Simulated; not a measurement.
# MnNb: one candidate structure, part 2 of 3

Where does MnNb go from the start given, zinc blende type (F-43m, No. 216)?

DFT PBE, scalar-relativistic, plane waves, PAW. Earlier steps stand in the parts before.

**5. The same system, input altered**

input.yaml reads:

```yaml
crystal:
  lattice:
    - [0.0, 2.7174121588, 2.7174121588]
    - [2.7174121588, 0.0, 2.7174121588]
    - [2.7174121588, 2.7174121588, 0.0]
  atoms:
    - { symbol: Mn, position: [0.0, 0.0, 0.0] }
    - { symbol: Nb, position: [0.25, 0.25, 0.25] }
basis:
  ecutwfc: "520 ev"
kpoints:
  mp_grid: { grid: [18, 18, 18] }
hamiltonian:
  xc: pbe
scf:
  occupations: { method: gaussian, width: 0.1 }
  max_iter: 80
output:
  forces: true
  eigenvalues: true
  stress: true
```

On the command line:

```
$ dft run input.yaml --threads 1 --pin off --max-ram 2560MiB --backend cpu --events-out ev --progress --plain --runs-dir out
```

Log:

```text
Error: YAML parse error: error: line 10 column 12: unknown unit factor `ev` — a unit is read by its exact case: `eV` is a unit here, `ev` is not
  --> <input>:10:12
   |
 8 |     - { symbol: Nb, position: [0.25, 0.25, 0.25] }
 9 | basis:
10 |   ecutwfc: "520 ev"
   |            ^ unknown unit factor `ev` — a unit is read by its exact case: `eV` is a unit here, `ev` is not
11 | kpoints:
12 |   mp_grid: { grid: [18, 18, 18] }
   |
```

It took 0.03 s on 1 thread of Intel Xeon Platinum 8375C at 2.90GHz (Ice Lake), shared host; peak memory 0.029 GiB.

**6. Reading the log**

The run ended at the input check. The line that matters: «line 10 column 12: unknown unit factor `ev` — a unit is read by its exact case: `eV` is a unit here, `ev` is not»

Look at the input: basis.ecutwfc is 520 ev. The unit is at fault.


**7. Stability test: the unmoved cell on a coarse mesh (candidate A)**

input.yaml reads:

```yaml
crystal:
  lattice:
    - [0.0, 2.7174121588, 2.7174121588]
    - [5.4348243176, 2.7174121588, -2.7174121588]
    - [-5.4348243176, 2.7174121588, -2.7174121588]
  atoms:
    - { symbol: Mn, position: [0.0, 0.5, 0.5] }
    - { symbol: Mn, position: [0.5, 1.0, 0.5] }
    - { symbol: Mn, position: [0.5, 0.5, 0.0] }
    - { symbol: Mn, position: [0.0, 0.0, 0.0] }
    - { symbol: Nb, position: [0.5, 0.125, 0.875] }
    - { symbol: Nb, position: [0.0, 0.625, 0.875] }
    - { symbol: Nb, position: [0.0, 0.125, 0.375] }
    - { symbol: Nb, position: [0.5, 0.625, 0.375] }
basis:
  ecutwfc: 420
kpoints:
  mp_grid: { grid: [6, 4, 4] }
hamiltonian:
  xc: pbe
scf:
  occupations: { method: gaussian, width: 0.1 }
output:
  forces: true
  stress: true
  eigenvalues: true
```

On the command line:

```
$ dft run input.yaml --threads 1 --pin off --max-ram 2560MiB --backend cpu --events-out ev --progress --plain --runs-dir out
```

Log (excerpt; [...] marks lines left out):

```text
Warning: RAYON_NUM_THREADS=1 ignored (pool sized by the plan → 1); use --threads N
[...]
[... 4 set-up lines as earlier in the session ...]
[...]
Crystal: 8 atoms, lattice volume = 160.530 Å³
[...]
  atom   5  Nb    -0.01178196    -0.00000000     0.00000000
  atom   6  Nb    -0.01178196    -0.00000000     0.00000000
  atom   7  Nb    -0.01178196    -0.00000000     0.00000000
  atom   8  Nb    -0.01178196    -0.00000000     0.00000000
[...]
--- Stress (GPa, compression-positive) ---
       -0.052625       0.000000      -0.000000
        0.000000       0.095678      -0.070906
       -0.000000      -0.070906       0.095678
  P = ⅓ Tr σ = 0.0462 GPa (0.462 kbar)
--- Band table (eV; the first three rows and the last of 28) ---
[...]
```

Run time: 21 s. Hardware: 1 thread of Intel Xeon Platinum 8375C at 2.90GHz (Ice Lake), shared host; peak memory 0.56 GiB.

The cell is 4 times the relaxed one, so that distortions of longer period can show.

[end of part 2 of 3]
